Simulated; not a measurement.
# Zr3Bi2Au: a trial structure relaxed, part 3 of 4

Aim: relax a trial structure of Zr3Bi2Au and see where it ends.

DFT PBE, scalar-relativistic, plane waves, PAW. Earlier steps stand in the parts before.

## Step 5: Relaxation on the finer mesh

The end of the coarse run is made exact in the group found at a tolerance of 0.06 Å and reduced to its primitive cell.

The input, input.yaml:

```yaml
crystal:
  lattice:
    - [3.3262674737, 0.0, 0.0]
    - [-1.6631337368, 2.880632132, 0.0]
    - [0.0, 0.0, 15.5708157766]
  atoms:
    - { symbol: Zr, position: [0.0, 0.0, 0.8397657364] }
    - { symbol: Zr, position: [0.3333333333, 0.6666666667, 0.0] }
    - { symbol: Zr, position: [0.0, 0.0, 0.1602342636] }
    - { symbol: Bi, position: [0.6666666667, 0.3333333333, 0.3306841549] }
    - { symbol: Bi, position: [0.6666666667, 0.3333333333, 0.6693158451] }
    - { symbol: Au, position: [0.0, 0.0, 0.5] }
basis:
  ecutwfc: 420
kpoints:
  mp_grid: { grid: [12, 12, 4] }
hamiltonian:
  xc: pbe
scf:
  occupations: { method: gaussian, width: 0.1 }
output:
  forces: true
  stress: true
  eigenvalues: true
  write_density: true
  write_potential: true
  elf: true
  volumetric_format: npy
relax:
  adjacent_minimum: "off"
  f_tol: 0.01
  max_steps: 80
  cell: { stress_tol: 0.05 }
```

Command:

```bash
$ dft run input.yaml --threads 1 --pin off --max-ram 2560MiB --backend cpu --events-out ev --progress --plain --runs-dir out
```

Log:

```text
Warning: RAYON_NUM_THREADS=1 ignored (pool sized by the plan → 1); use --threads N
Engine: dft, x86_64-unknown-linux-gnu
Pseudopotentials: kind: paw
Pseudopotential: Zr, paw, valence charge 12, recommended cutoff 420 eV (normal), Zr.paw
Pseudopotential: Bi, paw, valence charge 15, recommended cutoff 420 eV (normal), Bi.paw
Pseudopotential: Au, paw, valence charge 19, recommended cutoff 420 eV (normal), Au.paw
Functional definition: PBE
  parameter kappa = 0.804
  parameter beta = 0.06672455060314922
  exchange = pbe_x(kappa = kappa, mu = beta*pi^2/3)
  correlation = pbe_c(beta = beta)
Crystal: 6 atoms, lattice volume = 149.196 Å³
Basis set: ecut = 420 eV, 2969 PW (Γ), exchange–correlation on 48×48×216 points (8 copies of the dense FFT grid, shifted against one another)
Bands: 51, of which v1, the nominal top of the filled ones, is band 43 counted from 1 (42 counted from 0)
Symmetry: 12 space group operations
Space group: P-6m2 (ITA 187), of the structure as read, at distance tolerance 5.3e-5 Å
k-points: 57 of 576 (time reversal used)
Non-local potential: Zr, projectors of the file, l = 0: 3, l = 1: 2, l = 2: 2, l = 3: 2
Non-local potential: Bi, projectors of the file, l = 0: 2, l = 1: 2, l = 2: 2, l = 3: 2
Non-local potential: Au, projectors of the file, l = 0: 3, l = 1: 2, l = 2: 2, l = 3: 1
PAW form: soft (Blöchl's): semilocal exchange-correlation on the pseudo side does not see the compensation charge
PAW one-centre angular grid: Zr, 590 points (default); XC on 64 Gauss nodes
PAW one-centre angular grid: Bi, 590 points (default); XC on 64 Gauss nodes
PAW one-centre angular grid: Au, 590 points (default); XC on 64 Gauss nodes
Initial density: superposition of atomic densities (neutral atoms: chi_scale 0, normalization atom), corrected by the library's trained network
Initial wavefunctions: pseudopotential atomic-orbital guess
Functional: x = pbe(κ = 0.804, μ = 0.2195149727645171), c = pbe(β = 0.06672455060314922)
SCF iter   1: F=—  HF=-50493.484410 eV  |F-HF|=—  |Δ(HF+E_count)|=         —  Δρ=5.17e-3  dr2=9.41e-1  ethr=1.77e-3  ⟨swp⟩=6.0  Hψ=9656  notcnv=0
preconditioner: auto → Kerker (q_TF=auto, 2.484 Å⁻¹)  [metal: Δε(μ)=0.009 eV  Ē_g=4.992 eV  σ=0.100 eV  W_gap=0.05  n_scr=42 (ndim 8)  ℏωp=17.5 eV  f_vac=0.000  D(μ)=5.55/eV (n_scr^D=54)]
SCF iter   2: F=—  HF=-50493.464726 eV  |F-HF|=—  |Δ(HF+E_count)|=   1.97e-2  Δρ=2.38e-3  dr2=1.82e-1  ethr=1.11e-3  ⟨swp⟩=1.0  Hψ=3363  notcnv=0
SCF iter   3: F=—  HF=-50493.459671 eV  |F-HF|=—  |Δ(HF+E_count)|=   5.06e-3  Δρ=9.07e-4  dr2=1.95e-2  ethr=2.15e-4  ⟨swp⟩=1.0  Hψ=2789  notcnv=0
SCF iter   4: F=—  HF=-50493.459010 eV  |F-HF|=—  |Δ(HF+E_count)|=   6.61e-4  Δρ=3.61e-4  dr2=1.08e-3  ethr=2.29e-5  ⟨swp⟩=1.0  Hψ=2790  notcnv=0
SCF iter   5: F=—  HF=-50493.458928 eV  |F-HF|=—  |Δ(HF+E_count)|=   8.14e-5  Δρ=1.39e-4  dr2=1.21e-4  ethr=1.28e-6  ⟨swp⟩=1.9  Hψ=3045  notcnv=0
SCF iter   6: F=—  HF=-50493.458924 eV  |F-HF|=—  |Δ(HF+E_count)|=   4.07e-6  Δρ=5.45e-5  dr2=2.13e-5  ethr=1.43e-7  ⟨swp⟩=2.1  Hψ=3264  notcnv=0
SCF iter   7: F=—  HF=-50493.458908 eV  |F-HF|=—  |Δ(HF+E_count)|=   1.61e-5  Δρ=1.58e-5  dr2=8.29e-7  ethr=2.51e-8  ⟨swp⟩=1.9  Hψ=3266  notcnv=0
SCF iter   8: F=-50493.458908 eV  HF=-50493.458908 eV  |F-HF|=6.48e-8  |Δ(HF+E_count)|=   2.61e-8  Δρ=4.83e-6  dr2=9.21e-8  ethr=1.18e-10  ⟨swp⟩=14.8  Hψ=21564  notcnv=0
SCF 1 converged in 8 iterations: F = -50493.458908 eV  dr2 = 9.21e-8
relax step   1: F+E_penalty+E_count = -50493.45890807 eV  Δ(F+E_penalty+E_count) = +0.000e0 eV  max|allowed force component| = 3.815e-2 eV/Å  Δτ_max = 0.0000 Å  P = +0.521 GPa  Ω = 149.196 Å³  (8 SCF iters, dr2 threshold 1.00e-7 eV, accepted)
Crystal: 6 atoms, lattice volume = 151.205 Å³
Basis set: ecut = 420 eV, 2993 PW (Γ), exchange–correlation on 48×48×216 points (8 copies of the dense FFT grid, shifted against one another)
Initial density: handed on by an earlier stage of this run
Initial wavefunctions: those handed on with the density
SCF iter   1: F=—  HF=-50493.572634 eV  |F-HF|=—  |Δ(HF+E_count)|=         —  Δρ=8.09e-3  dr2=3.47e0  ethr=3.10e-3  ⟨swp⟩=10.3  Hψ=10975  notcnv=0
preconditioner: auto → Kerker (q_TF=auto, 2.479 Å⁻¹)  [metal: Δε(μ)=0.005 eV  Ē_g=5.200 eV  σ=0.100 eV  W_gap=0.03  n_scr=42 (ndim 8)  ℏωp=17.3 eV  f_vac=0.000  D(μ)=5.70/eV (n_scr^D=54)]
SCF iter   2: F=—  HF=-50493.494315 eV  |F-HF|=—  |Δ(HF+E_count)|=   7.83e-2  Δρ=3.37e-3  dr2=8.06e-1  ethr=3.10e-3  ⟨swp⟩=1.0  Hψ=3363  notcnv=0
SCF iter   3: F=—  HF=-50493.469416 eV  |F-HF|=—  |Δ(HF+E_count)|=   2.49e-2  Δρ=1.25e-3  dr2=6.52e-2  ethr=9.48e-4  ⟨swp⟩=1.0  Hψ=2797  notcnv=0  defer=9
SCF iter   4: F=—  HF=-50493.465936 eV  |F-HF|=—  |Δ(HF+E_count)|=   3.48e-3  Δρ=5.51e-4  dr2=3.45e-3  ethr=7.66e-5  ⟨swp⟩=1.1  Hψ=2800  notcnv=0  defer=9
SCF iter   5: F=—  HF=-50493.465659 eV  |F-HF|=—  |Δ(HF+E_count)|=   2.78e-4  Δρ=2.29e-4  dr2=2.99e-4  ethr=4.06e-6  ⟨swp⟩=1.9  Hψ=3439  notcnv=0  defer=9
SCF iter   6: F=—  HF=-50493.465656 eV  |F-HF|=—  |Δ(HF+E_count)|=   2.48e-6  Δρ=9.96e-5  dr2=8.92e-5  ethr=3.52e-7  ⟨swp⟩=1.9  Hψ=3347  notcnv=0  defer=75
SCF iter   7: F=—  HF=-50493.465652 eV  |F-HF|=—  |Δ(HF+E_count)|=   3.75e-6  Δρ=3.16e-5  dr2=3.18e-6  ethr=1.05e-7  ⟨swp⟩=1.9  Hψ=3083  notcnv=0  defer=77
SCF iter   8: F=-50493.465652 eV  HF=-50493.465653 eV  |F-HF|=1.64e-7  |Δ(HF+E_count)|=   1.63e-7  Δρ=8.21e-6  dr2=2.69e-7  ethr=7.06e-10  ⟨swp⟩=16.2  Hψ=22593  notcnv=0
SCF 2 converged in 8 iterations: F = -50493.465652 eV  dr2 = 2.69e-7
relax step   2: F+E_penalty+E_count = -50493.46565241 eV  Δ(F+E_penalty+E_count) = -6.744e-3 eV  max|allowed force component| = 6.574e-2 eV/Å  Δτ_max = 0.0236 Å  P = -0.369 GPa  Ω = 151.205 Å³  energy of the carried Pulay correction = -3.710e-4 eV  (8 SCF iters, dr2 threshold 6.00e-7 eV, accepted)
Crystal: 6 atoms, lattice volume = 152.481 Å³
Basis set: ecut = 420 eV, 3041 PW (Γ), exchange–correlation on 48×48×216 points (8 copies of the dense FFT grid, shifted against one another)
iter 1 solved again at ethr=1.83e-3 eV; its pass at ethr=3.10e-3 eV (dr2=1.56e0 eV) is discarded
SCF iter   1: F=—  HF=-50493.539418 eV  |F-HF|=—  |Δ(HF+E_count)|=         —  Δρ=6.15e-3  dr2=1.57e0  ethr=1.83e-3  ⟨swp⟩=1.0  Hψ=14569  notcnv=0
preconditioner: auto → Kerker (q_TF=auto, 2.475 Å⁻¹)  [metal: Δε(μ)=0.019 eV  Ē_g=5.089 eV  σ=0.100 eV  W_gap=0.11  n_scr=42 (ndim 8)  ℏωp=17.3 eV  f_vac=0.000  D(μ)=4.54/eV (n_scr^D=40)]
SCF iter   2: F=—  HF=-50493.498096 eV  |F-HF|=—  |Δ(HF+E_count)|=   4.13e-2  Δρ=2.85e-3  dr2=4.56e-1  ethr=1.83e-3  ⟨swp⟩=1.0  Hψ=2907  notcnv=0
SCF iter   3: F=—  HF=-50493.481341 eV  |F-HF|=—  |Δ(HF+E_count)|=   1.68e-2  Δρ=9.86e-4  dr2=3.70e-2  ethr=5.36e-4  ⟨swp⟩=1.0  Hψ=3139  notcnv=0  defer=3
SCF iter   4: F=—  HF=-50493.479115 eV  |F-HF|=—  |Δ(HF+E_count)|=   2.23e-3  Δρ=4.75e-4  dr2=2.47e-3  ethr=4.36e-5  ⟨swp⟩=1.2  Hψ=3077  notcnv=0  defer=3
SCF iter   5: F=—  HF=-50493.478908 eV  |F-HF|=—  |Δ(HF+E_count)|=   2.07e-4  Δρ=2.11e-4  dr2=2.71e-4  ethr=2.90e-6  ⟨swp⟩=2.0  Hψ=3452  notcnv=0  defer=3
SCF iter   6: F=—  HF=-50493.478915 eV  |F-HF|=—  |Δ(HF+E_count)|=   7.52e-6  Δρ=8.38e-5  dr2=3.74e-5  ethr=3.19e-7  ⟨swp⟩=2.0  Hψ=3199  notcnv=0  defer=3
SCF iter   7: F=—  HF=-50493.478914 eV  |F-HF|=—  |Δ(HF+E_count)|=   1.19e-6  Δρ=2.54e-5  dr2=3.52e-6  ethr=4.40e-8  ⟨swp⟩=1.9  Hψ=3253  notcnv=0  defer=3
SCF iter   8: F=-50493.478914 eV  HF=-50493.478914 eV  |F-HF|=1.22e-7  |Δ(HF+E_count)|=   1.98e-7  Δρ=7.00e-6  dr2=2.22e-7  ethr=7.06e-10  ⟨swp⟩=15.0  Hψ=22093  notcnv=0
SCF 3 converged in 8 iterations: F = -50493.478914 eV  dr2 = 2.22e-7
relax step   3: F+E_penalty+E_count = -50493.47891412 eV  Δ(F+E_penalty+E_count) = -1.326e-2 eV  max|allowed force component| = 5.586e-2 eV/Å  Δτ_max = 0.0519 Å  P = -0.690 GPa  Ω = 152.481 Å³  energy of the carried Pulay correction = -6.041e-4 eV  (8 SCF iters, dr2 threshold 6.00e-7 eV, accepted)
[... 12 lines left out ...]
relax step   4: F+E_penalty+E_count = -50493.49353993 eV  Δ(F+E_penalty+E_count) = -1.463e-2 eV  max|allowed force component| = 6.534e-2 eV/Å  Δτ_max = 0.0467 Å  P = -0.835 GPa  Ω = 153.420 Å³  energy of the carried Pulay correction = -7.743e-4 eV  (8 SCF iters, dr2 threshold 6.00e-7 eV, accepted)
[... 13 lines left out ...]
relax step   5: F+E_penalty+E_count = -50493.50003825 eV  Δ(F+E_penalty+E_count) = -6.498e-3 eV  max|allowed force component| = 6.833e-2 eV/Å  Δτ_max = 0.1326 Å  P = +0.123 GPa  Ω = 153.738 Å³  energy of the carried Pulay correction = -8.316e-4 eV  (8 SCF iters, dr2 threshold 6.00e-7 eV, accepted)
[... 13 lines left out ...]
relax step   6: F+E_penalty+E_count = -50493.50896137 eV  Δ(F+E_penalty+E_count) = -8.923e-3 eV  max|allowed force component| = 4.599e-2 eV/Å  Δτ_max = 0.0552 Å  P = +0.237 GPa  Ω = 152.348 Å³  energy of the carried Pulay correction = -5.799e-4 eV  (8 SCF iters, dr2 threshold 6.00e-7 eV, accepted)
[... 10 lines left out ...]
relax step   7: F+E_penalty+E_count = -50493.50966976 eV  Δ(F+E_penalty+E_count) = -7.084e-4 eV  max|allowed force component| = 1.564e-2 eV/Å  Δτ_max = 0.0215 Å  P = -0.040 GPa  Ω = 152.581 Å³  energy of the carried Pulay correction = -6.222e-4 eV  (6 SCF iters, dr2 threshold 1.89e-7 eV, accepted)
[... 11 lines left out ...]
relax step   8: F+E_penalty+E_count = -50493.50975268 eV  Δ(F+E_penalty+E_count) = -8.291e-5 eV  max|allowed force component| = 4.221e-3 eV/Å  Δτ_max = 0.0072 Å  P = +0.009 GPa  Ω = 152.594 Å³  energy of the carried Pulay correction = -6.247e-4 eV  (7 SCF iters, dr2 threshold 2.04e-8 eV, accepted)
Basis set: ecut = 420 eV, 3019 PW (Γ), exchange–correlation on 48×48×240 points (8 copies of the dense FFT grid, shifted against one another)
Initial wavefunctions: pseudopotential atomic-orbital guess (no wavefunctions were taken with the density)
iter 1 solved again at ethr=2.02e-7 eV; its pass at ethr=3.10e-3 eV (dr2=1.71e-4 eV) is discarded
SCF iter   1: F=—  HF=-50493.509690 eV  |F-HF|=—  |Δ(HF+E_count)|=         —  Δρ=3.26e-4  dr2=4.32e-6  ethr=2.02e-7  ⟨swp⟩=4.0  Hψ=18227  notcnv=0
preconditioner: auto → Kerker (q_TF=auto, 2.475 Å⁻¹)  [metal: Δε(μ)=0.007 eV  Ē_g=4.903 eV  σ=0.100 eV  W_gap=0.04  n_scr=42 (ndim 8)  ℏωp=17.3 eV  f_vac=0.000  D(μ)=3.80/eV (n_scr^D=10)]
SCF iter   2: F=—  HF=-50493.510156 eV  |F-HF|=—  |Δ(HF+E_count)|=   4.67e-4  Δρ=1.65e-4  dr2=1.12e-6  ethr=5.08e-9  ⟨swp⟩=2.0  Hψ=3765  notcnv=0
SCF iter   3: F=—  HF=-50493.510368 eV  |F-HF|=—  |Δ(HF+E_count)|=   2.11e-4  Δρ=3.56e-6  dr2=4.26e-9  ethr=1.32e-9  ⟨swp⟩=2.0  Hψ=3668  notcnv=0
SCF iter   4: F=—  HF=-50493.510368 eV  |F-HF|=—  |Δ(HF+E_count)|=   7.01e-8  Δρ=5.84e-7  dr2=3.24e-10  ethr=5.01e-12  ⟨swp⟩=2.1  Hψ=5330  notcnv=0
SCF iter   5: F=—  HF=-50493.510368 eV  |F-HF|=—  |Δ(HF+E_count)|=  2.47e-10  Δρ=1.61e-7  dr2=1.36e-10  ethr=1.00e-12  ⟨swp⟩=8.3  Hψ=14761  notcnv=0
SCF iter   6: F=—  HF=-50493.510368 eV  |F-HF|=—  |Δ(HF+E_count)|=  1.46e-11  Δρ=6.76e-8  dr2=7.52e-11  ethr=1.00e-12  ⟨swp⟩=6.0  Hψ=12005  notcnv=0
SCF iter   7: F=-50493.510368 eV  HF=-50493.510368 eV  |F-HF|=7.28e-12  |Δ(HF+E_count)|=  1.46e-11  Δρ=3.37e-8  dr2=2.17e-11  ethr=1.00e-12  ⟨swp⟩=5.0  Hψ=11097  notcnv=0
SCF 9 converged in 7 iterations: F = -50493.510368 eV  dr2 = 2.17e-11
relax step   9: F+E_penalty+E_count = -50493.51036788 eV  Δ(F+E_penalty+E_count) = -6.152e-4 eV  max|allowed force component| = 4.059e-3 eV/Å  Δτ_max = 0.0000 Å  P = +0.008 GPa  Ω = 152.594 Å³  stress off target by 3.25e-2 GPa  SCF on the basis re-selected at this cell (its energy is not comparable with the rows above)  (7 SCF iters)
basis re-selected at this cell: Δ(F+E_penalty+E_count) = -6.152e-4 eV, ΔP = -0.001 GPa vs the last step (what re-selecting the basis moved, of the pressure what is left beyond the Pulay correction that the steps carried, after the strain that the cell walked since its last selection, with what the two solves' SCF thresholds leave and, on support functions, any second-order correction that the steps lacked; it is no measure of the basis error at this ecutwfc). The dense FFT grid was sized anew with the basis: this SCF ran on 24×24×120 points, the steps before it on 24×24×108, so part of this shift can come from that change (see relax.cell in the input reference). This SCF's stress stands 3.25e-2 GPa from its target on what of the cell is left free (relax.cell.stress_tol is 5.00e-2 GPa) and its largest allowed force component is 4.06e-3 eV/Å (relax.f_tol is 1.00e-2 eV/Å): within both
SCF converged after 7 iterations
Free energy (F): -50493.510368 eV
Harris-Foulkes:  -50493.510368 eV  (|F-HF|=7.28e-12)
Internal energy: -50493.491342 eV  (E = F + TS)
E sigma→0 (E₀):  -50493.500855 eV
Entropy (-TS):   -0.019026 eV (-3.171 meV/atom)
Fermi energy:    13.202976 eV
--- Per-component energies (eV) ---
  E_band       = -761.577892
  E_kinetic    = 2206.466614
  E_local      = -7551.815277  (includes V_loc(G=0)·N_el)
  E_nonlocal   = 1436.033664
  E_hartree    = 2729.258087
  E_xc         = -1014.175308
  E_vxc        = -1134.490810  (∫ρ·V_xc dr)
  E_paw        = -39895.842304  (= ΣΔE_a)
  E_vpaw       = -1176.288708  (= ΣTr[D̂ρ^β])
  E_aug_tail   = 0.000623  (compensation charges beyond the density's cutoff)
  E_ewald      = -8403.417442
  E_smearing   = -0.019026  (= −TS)
  E_closure    = -0.000000  (closes the sum)
  Σ components = -50493.510368   (vs F -50493.510368, Δ=0.00e0)
--- Forces (eV/Å), atoms counted from 1 ---
  atom   1  Zr    -0.00000000    -0.00000000    -0.00405929
  atom   2  Zr     0.00000000     0.00000000     0.00000000
  atom   3  Zr    -0.00000000    -0.00000000     0.00405929
  atom   4  Bi     0.00000000    -0.00000000     0.00091916
  atom   5  Bi     0.00000000    -0.00000000    -0.00091916
  atom   6  Au    -0.00000000    -0.00000000     0.00000000
  max |Σ_I F_I| component: 2.91e-16 eV/Å
--- Stress (GPa, compression-positive) ---
       -0.004410       0.000000       0.000000
        0.000000      -0.004410       0.000000
        0.000000       0.000000       0.032460
  P = ⅓ Tr σ = 0.0079 GPa (0.079 kbar)
--- Band table (eV; the first three rows and the last of 57) ---
  k-point 0: bands = ["-91.1921", "-42.6430", "-42.6430", "-42.6299", "-35.6323", "-35.6171", "-35.3980", "-13.9973", "-13.7436", "-13.3271", "-13.3271", "-13.3110", "-13.3110", "-13.2376", "-13.1144", "-13.1144", "-9.6989", "-9.6989", "-9.6989", "-9.6989", "-9.6060", "-9.6057", "-9.4469", "-9.4469", "-9.4469", "-9.4469", "0.1143", "0.1540", "7.2419", "8.3951", "8.5211", "9.3758", "10.0878", "10.0878", "10.4329", "10.7940", "10.7940", "10.8719", "12.6297", "13.8647", "14.0613", "14.0613", "14.0777", "14.0777", "14.1813", "14.5023", "14.5023", "15.7547", "15.7547", "16.6886", "16.6976"]
  k-point 1: bands = ["-91.1921", "-42.6430", "-42.6430", "-42.6299", "-35.6323", "-35.6171", "-35.3980", "-13.9973", "-13.7436", "-13.3271", "-13.3271", "-13.3110", "-13.3110", "-13.2376", "-13.1144", "-13.1144", "-9.6989", "-9.6989", "-9.6989", "-9.6989", "-9.6060", "-9.6057", "-9.4470", "-9.4470", "-9.4469", "-9.4469", "0.1149", "0.1534", "7.2760", "8.1188", "8.8028", "9.4369", "10.0878", "10.0878", "10.3092", "10.7939", "10.7939", "10.8414", "12.6884", "13.9096", "14.0613", "14.0613", "14.0777", "14.0777", "14.1787", "14.5024", "14.5024", "15.7546", "15.7546", "16.5613", "16.6976"]
  k-point 2: bands = ["-91.1921", "-42.6430", "-42.6430", "-42.6299", "-35.6323", "-35.6171", "-35.3980", "-13.9973", "-13.7436", "-13.3271", "-13.3271", "-13.3110", "-13.3110", "-13.2376", "-13.1144", "-13.1144", "-9.6989", "-9.6989", "-9.6989", "-9.6989", "-9.6059", "-9.6057", "-9.4470", "-9.4470", "-9.4469", "-9.4469", "0.1155", "0.1528", "7.3176", "7.9705", "8.9374", "9.5544", "10.0878", "10.0878", "10.1346", "10.7939", "10.7939", "10.8215", "12.7410", "13.9610", "14.0613", "14.0613", "14.0777", "14.0777", "14.1746", "14.5024", "14.5024", "15.7546", "15.7546", "16.4383", "16.6977"]
  k-point 56: bands = ["-91.1911", "-42.6663", "-42.6662", "-42.6261", "-35.5390", "-35.5390", "-35.3350", "-13.8339", "-13.8178", "-13.7822", "-13.7211", "-13.7204", "-13.6393", "-13.4767", "-13.3595", "-13.2864", "-9.5795", "-9.5794", "-9.5770", "-9.5770", "-9.5368", "-9.5367", "-9.5347", "-9.5343", "-9.4216", "-9.4216", "3.8966", "3.9056", "9.3740", "9.4682", "9.7605", "9.8612", "9.8884", "10.0415", "10.3505", "10.5391", "10.9337", "11.5739", "11.9128", "12.1157", "12.2272", "12.4168", "12.5477", "12.7146", "13.3325", "13.9586", "13.9663", "14.6437", "15.2809", "15.4649", "16.3784"]
--- Relaxed structure (8 steps of the walk, 8 accepted, 1 SCFs on fresh bases) ---
  F+E_penalty+E_count = -50493.51036788 eV   max|allowed force component| = 4.059e-3 eV/Å   (the final SCF, on the basis selected at the relaxed cell)
  cell:  # Å, volume = 152.5945 Å³
    - [3.2819162454482393, -2.8482728721744614e-11, 0.0]
    - [-1.6409581226994534, 2.842222841665262, 0.0]
    - [0.0, 0.0, 16.358867477482985]
  atoms:
    - { symbol: Zr, position: [-1.850371707924006e-17, -1.2335811384544452e-17, 0.8455922594423636] }
    - { symbol: Zr, position: [0.3333333333333333, 0.6666666666666667, -1.4854485903761653e-19] }
    - { symbol: Zr, position: [-1.850371707924006e-17, -1.2335811384544452e-17, 0.15440774055763637] }
    - { symbol: Bi, position: [0.6666666666666667, 0.33333333333333337, 0.31878184965349043] }
    - { symbol: Bi, position: [0.6666666666666667, 0.33333333333333337, 0.6812181503465095] }
    - { symbol: Au, position: [-1.850371707924006e-17, -1.2335811384544453e-17, 0.5] }
```

Run time: 13 min. Hardware: 1 thread of Intel Xeon at 2.50GHz (Skylake/Cascade Lake), shared host; peak memory 0.65 GiB.

Relaxation path:

```csv
step,energy from step 1 (eV/cell),largest force component (eV/Å),pressure (GPa),volume (Å³)
1,0.0000,0.0382,0.52,149.20
2,-0.0067,0.0657,-0.37,151.21
3,-0.0200,0.0559,-0.69,152.48
4,-0.0346,0.0653,-0.83,153.42
5,-0.0411,0.0683,0.12,153.74
6,-0.0501,0.0460,0.24,152.35
7,-0.0508,0.0156,-0.04,152.58
8,-0.0508,0.0042,0.01,152.59
9,-0.0515,0.0041,0.01,152.59
```

Step 1 is the start. Step 9 repeats the geometry before it on a plane-wave basis chosen anew for that cell, so its energy need not be comparable with the rows above.

|  | before | after | change |
| --- | --- | --- | --- |
| a (Å) | 3.326 | 3.282 | -1.3 % |
| b (Å) | 3.326 | 3.282 | -1.3 % |
| c (Å) | 15.571 | 16.359 | +5.1 % |
| volume (Å³/atom) | 24.87 | 25.43 | +2.3 % |
| shortest distance (Å) | 3.148 | 3.158 | +0.3 % |
| space group (0.01 Å) | P-6m2 | P-6m2 | same |

Forces and stress were held to the start's 12 operations: a distortion of lower symmetry was not tested.

Density in a lattice plane of the grid's cell (edges 3.28 and 16.36 Å, at 1.000 of the third edge), which holds Zr and Au.

Ten even steps from '0' (0.09 e/Å³) to '9' (14.96 e/Å³):
```
000000
000000
120002
100000
000000
000000
000000
000000
100000
940004
100000
000000
000000
000000
000000
100000
120002
000000
000000
000000
```
Columns run along the first of these edges and rows up along the second, over one cell in 6 and 20 even steps from the bottom left corner. Atoms in the plane (fractional): Zr at (1.00, 0.85), Zr at (1.00, 0.15), Au at (1.00, 0.50).

ELF in the same plane.

Ten even steps from '0' (0.06) to '9' (0.79):
```
861116
721512
092229
960306
124442
334443
124542
101210
542024
973137
542024
101210
124542
334443
124442
960306
092229
721512
861116
931523
```
Columns run along the first of these edges and rows up along the second, over one cell in 6 and 20 even steps from the bottom left corner. Atoms in the plane (fractional): Zr at (1.00, 0.85), Zr at (1.00, 0.15), Au at (1.00, 0.50).

Both are smooth fields of the valence electrons: close to the nuclei they are not physical.

The highest ELF values outside the cores: 0.76 between the atoms, 1.9 Å from Zr; 0.59 beside Bi, off the lines to its neighbours, 1.6 Å from Bi.

(Part 3 of 4 ends here.)
